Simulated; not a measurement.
# CuMo: one candidate structure

Where does CuMo go from the start given, NaTl (B32) type (Fd-3m, No. 227)?

Program: an electronic-structure code. Level of theory: DFT r2SCAN, scalar-relativistic, plane waves, PAW. These are calculated values, not measurements.

### 1 Starting point

Symmetry: Fd-3m, No. 227, cubic system. The conventional cell has a = 6.184 Å, b = 6.184 Å, c = 6.184 Å, α = 90.00°, β = 90.00°, γ = 90.00°. Cu (site symmetry -43m) has 4 Cu at 2.68 Å and 4 Mo at 2.68 Å as nearest neighbours. Around Mo (site symmetry -43m) lie 4 Cu at 2.68 Å and 4 Mo at 2.68 Å.

Coordinates:

```
CELL_PARAMETERS angstrom
0.00000 3.09222 3.09222
3.09222 0.00000 3.09222
3.09222 3.09222 0.00000
ATOMIC_POSITIONS crystal
Cu 0.50000 0.50000 0.50000
Cu 0.75000 0.75000 0.75000
Mo 0.00000 0.00000 0.00000
Mo 0.25000 0.25000 0.25000
```

### 2 Probe: one point at the start

Input file input.yaml:

```yaml
crystal:
  lattice:
    - [0.0, 3.0922204604, 3.0922204604]
    - [3.0922204604, 0.0, 3.0922204604]
    - [3.0922204604, 3.0922204604, 0.0]
  atoms:
    - { symbol: Cu, position: [0.5, 0.5, 0.5] }
    - { symbol: Cu, position: [0.75, 0.75, 0.75] }
    - { symbol: Mo, position: [0.0, 0.0, 0.0] }
    - { symbol: Mo, position: [0.25, 0.25, 0.25] }
basis:
  ecutwfc: 500
kpoints:
  mp_grid: { grid: [6, 6, 6] }
hamiltonian:
  xc: r2scan
scf:
  occupations: { method: gaussian, width: 0.1 }
  lower_state_search: "off"
output:
  forces: true
  stress: true
  eigenvalues: true
```

Run with:

```sh
dft run input.yaml --threads 1 --pin off --max-ram 2560MiB --backend cpu --events-out ev --progress --plain --runs-dir out
```

What it wrote, shortened:

```text
Warning: RAYON_NUM_THREADS=1 ignored (pool sized by the plan → 1); use --threads N
[...]
Pseudopotentials: kind: paw
Pseudopotential: Cu, paw, valence charge 19, recommended cutoff 500 eV (meta_gga), Cu.paw
Pseudopotential: Mo, paw, valence charge 14, recommended cutoff 500 eV (meta_gga), Mo.paw
Functional definition: r2SCAN
[...]
Crystal: 4 atoms, lattice volume = 59.135 Å³
Basis set: ecut = 500 eV, 1459 PW (Γ), exchange–correlation on 128×128×128 points (64 copies of the dense FFT grid, shifted against one another)
Bands: 40, of which v1, the nominal top of the filled ones, is band 33 counted from 1 (32 counted from 0)
Symmetry: 48 space group operations
[...]
SCF converged after 9 iterations
Free energy (F): -23195.815819 eV
[...]
E sigma→0 (E₀):  -23195.810671 eV
Entropy (-TS):   -0.010295 eV (-2.574 meV/atom)
Fermi energy:    17.231323 eV
[...]
--- Forces (eV/Å), atoms counted from 1 ---
  atom   1  Cu     0.00000000    -0.00000000     0.00000000
  atom   2  Cu     0.00000000    -0.00000000    -0.00000000
  atom   3  Mo     0.00000000    -0.00000000     0.00000000
  atom   4  Mo    -0.00000000     0.00000000     0.00000000
[...]
--- Stress (GPa, compression-positive) ---
       -9.435951      -0.000000       0.000000
       -0.000000      -9.435951       0.000000
        0.000000       0.000000      -9.435951
  P = ⅓ Tr σ = -9.4360 GPa (-94.360 kbar)
--- Band table (eV; the first three rows and the last of 16) ---
[...]
```

Wall time 6.6 s (1 thread of Intel Xeon Platinum 8375C at 2.90GHz (Ice Lake), shared host); peak memory 0.54 GiB.

The probe gives pressure -9.4 GPa, largest force 0.00 eV/Å, gap on this mesh none (metal). With stress or forces this large, a rough relaxation on a coarse mesh goes ahead of the careful one.

(Part 1 of 3 ends here.)
